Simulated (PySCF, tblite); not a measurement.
**C₃H₅F₅GeS: geometry, infrared bands and NMR shifts**

Aim: predict the infrared bands and NMR shifts of C₃H₅F₅GeS (`C[S][GeH2][C](F)(F)C(F)(F)F`).

Computed with tblite 0.8.0 and PySCF 2.14.0, with density-fitted response routines of our own, on a single molecule in the gas phase. Atoms count from 0, in the outputs and in this text.

## Step 1: The starting structure

15 atoms, charge 0, multiplicity 1; geometry from: force field or distance geometry start.

Bonds of the start (Å): C0–S1 1.84, S1–Ge2 2.20, Ge2–C3 1.94, C3–F4 1.39, C3–F5 1.39, C3–C6 1.50, C6–F7 1.37, C6–F8 1.38, C6–F9 1.38, C0–H10 1.09, C0–H11 1.11, C0–H12 1.13, Ge2–H13 1.55, Ge2–H14 1.55.

## Step 2: Optimising the geometry with GFN2-xTB

The job: settings as JSON, then the geometry in Å.

```
{"job": {"kind": "relax", "xc": "GFN2-xTB", "basis": "xTB"}, "charge": 0, "multiplicity": 1}
C      2.981500     0.513800    -0.073500
S      1.566300     0.299400    -1.227900
Ge     0.112900    -1.023100    -0.231800
C     -1.390100    -0.027000     0.488700
F     -0.947900     0.962500     1.354600
F     -2.104400    -0.917500     1.289000
C     -2.338500     0.514100    -0.533100
F     -1.765000     1.390200    -1.419700
F     -3.324700     1.177400     0.168800
F     -2.962300    -0.564900    -1.133300
H      3.682000     1.279700    -0.420500
H      3.468700    -0.478700     0.055800
H      2.533100     0.741500     0.939600
H     -0.346100    -2.208300    -1.124400
H      0.830200    -1.651100     0.989400
```

On the command line:

```sh
$ OMP_NUM_THREADS=1 python probes_run.py task.json out
```

This one command runs all jobs of the session in turn.

The log of the run:

```text
step      E/eV     max force
  0   -1028.83008    2.071
  1   -1029.13324    1.225
  2   -1029.27207    1.008
  3   -1029.32530    0.628
  4   -1029.35078    0.289
  5   -1029.35933    0.229
  6   -1029.36820    0.237
  7   -1029.37413    0.224
  8   -1029.37951    0.156
  9   -1029.38398    0.170
 10   -1029.38861    0.174
 11   -1029.39271    0.147
 12   -1029.39590    0.139
 13   -1029.39839    0.128
 14   -1029.40088    0.148
 15   -1029.40391    0.194
 16   -1029.40748    0.192
 17   -1029.41071    0.126
 18   -1029.41299    0.114
 19   -1029.41457    0.102
 20   -1029.41597    0.111
 21   -1029.41759    0.117
 22   -1029.41943    0.129
 23   -1029.42123    0.140
 24   -1029.42287    0.116
 25   -1029.42440    0.138
 26   -1029.42568    0.105
 27   -1029.42652    0.080
 28   -1029.42698    0.048
 29   -1029.42728    0.060
 30   -1029.42761    0.076
 31   -1029.42801    0.074
 32   -1029.42836    0.050
 33   -1029.42860    0.034
 34   -1029.42878    0.036
 35   -1029.42903    0.059
 36   -1029.42944    0.089
 37   -1029.43004    0.102
 38   -1029.43066    0.079
 39   -1029.43112    0.043
 40   -1029.43150    0.043
 41   -1029.43192    0.072
 42   -1029.43244    0.087
 43   -1029.43296    0.064
 44   -1029.43338    0.067
 45   -1029.43382    0.064
 46   -1029.43445    0.084
 47   -1029.43533    0.102
 48   -1029.43630    0.089
 49   -1029.43722    0.075
 50   -1029.43810    0.073
 51   -1029.43907    0.107
 52   -1029.44014    0.097
 53   -1029.44109    0.077
 54   -1029.44190    0.085
 55   -1029.44281    0.119
 56   -1029.44404    0.166
 57   -1029.44563    0.161
 58   -1029.44731    0.093
 59   -1029.44857    0.102
 60   -1029.44964    0.152
 61   -1029.45109    0.108
 62   -1029.45294    0.076
 63   -1029.45419    0.089
 64   -1029.45570    0.113
 65   -1029.45751    0.122
 66   -1029.46060    0.113
 67   -1029.46263    0.080
 68   -1029.46333    0.062
 69   -1029.46354    0.069
 70   -1029.46379    0.045
 71   -1029.46409    0.049
 72   -1029.46460    0.041
 73   -1029.46475    0.043
 74   -1029.46514    0.055
 75   -1029.46569    0.064
 76   -1029.46655    0.089
 77   -1029.46750    0.084
 78   -1029.46852    0.083
 79   -1029.46961    0.091
 80   -1029.47099    0.089
 81   -1029.47265    0.091
 82   -1029.47407    0.075
 83   -1029.47490    0.057
 84   -1029.47543    0.059
 85   -1029.47592    0.069
 86   -1029.47638    0.079
 87   -1029.47696    0.067
 88   -1029.47757    0.052
 89   -1029.47789    0.046
 90   -1029.47822    0.027
 91   -1029.47848    0.024
 92   -1029.47856    0.024
 93   -1029.47865    0.023
 94   -1029.47875    0.021
 95   -1029.47887    0.022
 96   -1029.47898    0.024
 97   -1029.47908    0.026
 98   -1029.47920    0.028
 99   -1029.47935    0.024
100   -1029.47948    0.024
101   -1029.47955    0.023
102   -1029.47959    0.023
103   -1029.47963    0.022
104   -1029.47970    0.020
105   -1029.47983    0.030
106   -1029.48001    0.039
107   -1029.48016    0.037
108   -1029.48024    0.028
109   -1029.48028    0.022
110   -1029.48034    0.021
111   -1029.48041    0.023
112   -1029.48046    0.022
113   -1029.48050    0.016
114   -1029.48053    0.015
115   -1029.48056    0.015
116   -1029.48061    0.013
117   -1029.48064    0.009
```

Hardware: 1 thread of Arm Neoverse N1, shared host.

Along the way: (not every step is listed)

```tsv
step	energy from step 0 (eV)	largest force (eV/Å)
0	0.0000	2.0707
1	-0.3032	1.2250
2	-0.4420	1.0079
3	-0.4952	0.6281
4	-0.5207	0.2889
5	-0.5293	0.2290
6	-0.5381	0.2368
7	-0.5440	0.2240
8	-0.5494	0.1564
18	-0.5829	0.1137
28	-0.5969	0.0485
38	-0.6006	0.0793
48	-0.6062	0.0886
58	-0.6172	0.0927
68	-0.6333	0.0622
78	-0.6384	0.0828
88	-0.6475	0.0519
98	-0.6491	0.0277
108	-0.6502	0.0279
112	-0.6504	0.0219
113	-0.6504	0.0164
114	-0.6505	0.0149
115	-0.6505	0.0150
116	-0.6505	0.0127
117	-0.6506	0.0088
```

Distances of close pairs at the start and the end, largest changes first:

```tsv
bond	before (Å)	after (Å)	change (Å)
Ge2–C3	1.942	2.035	+0.093
Ge2–H13	1.553	1.499	-0.055
C6–F8	1.380	1.326	-0.054
C0–H12	1.131	1.085	-0.046
C6–F9	1.383	1.341	-0.042
C3–F5	1.394	1.357	-0.037
Ge2–H14	1.549	1.513	-0.036
C6–F7	1.372	1.342	-0.030
```

The final coordinates are the input of the step that follows.

## Step 3: Harmonic vibrations with GFN2-xTB

The job: settings as JSON, then the geometry in Å.

```
{"job": {"kind": "ir", "xc": "GFN2-xTB", "basis": "xTB"}, "charge": 0, "multiplicity": 1}
C      2.593342     0.641520     0.049118
S      1.760460    -0.066982    -1.422686
Ge     0.175219    -1.242125    -0.462894
C     -1.129055    -0.087640     0.589419
F     -0.507419     0.917717     1.264305
F     -1.760885    -0.834943     1.529078
C     -2.147002     0.499785    -0.366305
F     -1.493269     1.152505    -1.340165
F     -3.037167     1.332190     0.156126
F     -2.811467    -0.502385    -0.960114
H      3.443459     1.193949    -0.336255
H      2.935296    -0.154894     0.703802
H      1.923292     1.316304     0.571623
H     -0.633675    -1.992698    -1.476841
H      0.684457    -2.164313     0.623456
```

The log of the run:

```text
mode    cm-1     km/mol
  1     -18.3      0.51
  2      44.8      1.33
  3      60.7      2.88
  4      89.9      3.68
  5     112.3      4.33
  6     122.5      2.90
  7     156.8      0.27
  8     174.6      2.16
  9     205.5      2.18
 10     236.6     12.17
 11     260.3     30.46
 12     342.8      0.86
 13     379.1     38.54
 14     393.3      0.20
 15     417.9     39.67
 16     475.4     12.83
 17     531.4      7.41
 18     532.5     15.01
 19     628.3      8.90
 20     665.1    274.18
 21     670.8     63.63
 22     701.2      2.67
 23     778.2    159.06
 24     893.3     30.23
 25     940.8      0.04
 26     953.8      4.38
 27    1034.4     53.80
 28    1068.0    337.80
 29    1085.6    234.54
 30    1117.7    147.59
 31    1221.7    149.61
 32    1318.0      0.25
 33    1433.5      9.56
 34    1449.6     10.46
 35    1903.9    210.86
 36    2031.1    301.60
 37    3022.7      1.98
 38    3046.0      1.01
 39    3064.7      0.38
```

Which atoms move in the most intense modes:

```tsv
cm⁻¹	km/mol	atoms
665	274.2	H14 58 %, H13 20 %
778	159.1	H13 51 %, H14 46 %
1068	337.8	C6 71 %, F7 15 %
1086	234.5	C6 42 %, C3 25 %, F9 11 %
1118	147.6	C6 49 %, C3 27 %, F8 11 %
1222	149.6	C6 54 %, C3 33 %
1904	210.9	H14 90 %
2031	301.6	H13 90 %
```

## Step 4: Shielding tensors: PBE0/pcSseg-1

The job, as its differences from that of step 3:

```diff
@@ -1,2 +1,2 @@
-{"job": {"kind": "ir", "xc": "GFN2-xTB", "basis": "xTB"}, "charge": 0, "multiplicity": 1}
+{"job": {"kind": "nmr", "xc": "PBE0", "basis": "pcSseg-1"}, "charge": 0, "multiplicity": 1}
 C      2.593342     0.641520     0.049118
```

With the program's defaults for keys left out, this is: GIAO PBE0/pcSseg-1 NMR shielding, non-relativistic, gas phase.

The log of the run:

```text
coarse grid: 68136 points
cycle   1  E = -3090.2129029398  dE =  7.900e-01  |g| = 1.385e+00  |ddm| = 3.588e+00
cycle   2  E = -3089.8697249821  dE =  3.432e-01  |g| = 2.017e+00  |ddm| = 1.771e+00
cycle   3  E = -3090.4547031222  dE = -5.850e-01  |g| = 1.857e-01  |ddm| = 1.195e+00
cycle   4  E = -3090.4590735591  dE = -4.370e-03  |g| = 7.556e-02  |ddm| = 1.389e-01
cycle   5  E = -3090.4596877407  dE = -6.142e-04  |g| = 1.274e-02  |ddm| = 4.336e-02
cycle   6  E = -3090.4597149061  dE = -2.717e-05  |g| = 3.549e-03  |ddm| = 1.225e-02
cycle   7  E = -3090.4597168194  dE = -1.913e-06  |g| = 8.981e-04  |ddm| = 2.875e-03
final grid: 143288 points
cycle   8  E = -3090.4596533182  dE =  4.429e-09  |g| = 1.189e-03  |ddm| = 2.262e-03
cycle   9  E = -3090.4596531069  dE =  2.114e-07  |g| = 1.729e-03  |ddm| = 1.850e-03
cycle  10  E = -3090.4596535342  dE = -4.274e-07  |g| = 9.458e-05  |ddm| = 1.015e-03
cycle  11  E = -3090.4596535362  dE = -1.917e-09  |g| = 1.944e-05  |ddm| = 9.699e-05
cycle  12  E = -3090.4596535362  dE = -6.003e-11  |g| = 4.358e-06  |ddm| = 1.518e-05
converged SCF energy = -3090.4596535362

GIAO shielding tensors (ppm)
atom      isotropic    diamagn.    paramagn.     s11        s22        s33       span
  0 C      170.835     250.706     -79.870    159.211    163.239    190.056     30.845
  1 S      676.274    1057.493    -381.220    589.626    631.737    807.458    217.832
  2 Ge    1406.685    2756.945   -1350.260   1265.816   1409.841   1544.398    278.582
  3 C       56.934     244.285    -187.351     35.230     63.656     71.916     36.686
  4 F      320.945     475.641    -154.696    203.124    350.404    409.306    206.182
  5 F      307.057     472.220    -165.163    192.916    336.782    391.473    198.557
  6 C       57.689     246.046    -188.357     50.713     57.164     65.189     14.477
  7 F      254.342     476.170    -221.828    178.041    251.736    333.250    155.209
  8 F      278.233     468.137    -189.904    202.225    284.144    348.330    146.105
  9 F      259.149     472.209    -213.060    179.770    258.646    339.032    159.263
 10 H       29.573      28.229       1.344     23.683     26.151     38.885     15.202
 11 H       29.499      29.811      -0.312     24.175     27.220     37.101     12.925
 12 H       29.020      31.378      -2.358     21.765     29.587     35.708     13.943
 13 H       26.627      28.778      -2.151     19.307     22.905     37.670     18.363
 14 H       26.757      29.285      -2.528     19.782     22.548     37.941     18.159
```

Run time: 86 s. Hardware: 1 thread of Arm Neoverse N1, shared host; peak memory 1.1 GiB.

Shifts follow as δ = σ(reference) − σ, with reference shieldings (ppm) from runs at the same level and on the same kind of geometry: 1H TMS 31.72, 13C TMS 186.9, 19F CFCl3 170.9, 33S CS2 504, 73Ge GeMe4 1331. The references are single molecules in the gas phase, so shifts against H2O, NH3, PH3, H3PO4 or CFCl3 are not on the usual liquid scales and can be off by tens of ppm. Atoms listed in one row are averaged.

```tsv
atoms	environment	σ (ppm)	δ (ppm)
C3	fully substituted sp3 carbon bonded to 2 F and Ge	56.9	130.0
C6	CF3 carbon	57.7	129.2
C0	methyl carbon bonded to S	170.8	16.1
H13, H14	hydrogen on a germanium bonded to C, S	26.69	5.02
H10, H11, H12	hydrogen on a methyl carbon bonded to S	29.36	2.35
S1	sulfur bonded to C, Ge	676	-173
Ge2	germanium bonded to C, S, 2 H	1407	-76
F7, F8, F9	fluorine of a CF3 group	263.9	-93.0
F4, F5	fluorine of a CF2 group	314.0	-143.1
```

Charges from the same density, by scheme (e):

```tsv
atoms	Mulliken	IAO	Hirshfeld	ESP fit
C0	-0.39	-0.49	-0.11	-0.45
S1	-0.20	-0.13	-0.08	-0.17
Ge2	0.32	0.54	0.29	0.16
C3	0.21	0.30	0.07	0.24
F4, F5	-0.28	-0.28	-0.09	-0.17
C6	0.83	0.78	0.23	0.55
F7, F8, F9	-0.26	-0.27	-0.08	-0.19
```

Mayer bond orders: C0–S1 0.98, S1–Ge2 1.08, Ge2–C3 0.75, C3–F4 0.91, C3–F5 0.92, C3–C6 0.87, C6–F7 0.99, C6–F8 1.04, C6–F9 0.98.

## Step 5: Outcome

```
                                                                 quantity                   value
                                strongest single infrared mode (GFN2-xTB)   1068 cm⁻¹, 338 km/mol
                                             zero-point energy (GFN2-xTB)           48.0 kcal/mol
                                   13C shifts against TMS (PBE0/pcSseg-1)  130.0, 129.2, 16.1 ppm
   1H shifts against TMS (PBE0/pcSseg-1, means over atoms taken as alike)          5.02, 2.35 ppm
                                   33S shifts against CS2 (PBE0/pcSseg-1)                -173 ppm
                                73Ge shifts against GeMe4 (PBE0/pcSseg-1)                 -76 ppm
19F shifts against CFCl3 (PBE0/pcSseg-1, means over atoms taken as alike)       -93.0, -143.1 ppm
```

Relaxing lowered the energy by 0.651 eV in 117 steps; the close pair that moved most is Ge2–C3, from 1.942 to 2.035 Å. The lowest mode is slightly imaginary (18i cm⁻¹), a soft motion within the noise of the Hessian, so the minimum is not strictly shown. The strongest single mode, at 1068 cm⁻¹, moves mainly C6. Unscaled tight-binding wavenumbers are off by several per cent, some by more. Its intensities can rank the bands wrongly. At PBE0/pcSseg-1: The largest span, 279 ppm, is at Ge2, where the paramagnetic term is -1350 ppm. Spin-orbit coupling is left out, which matters for shieldings and couplings at and beside the heavy atoms.
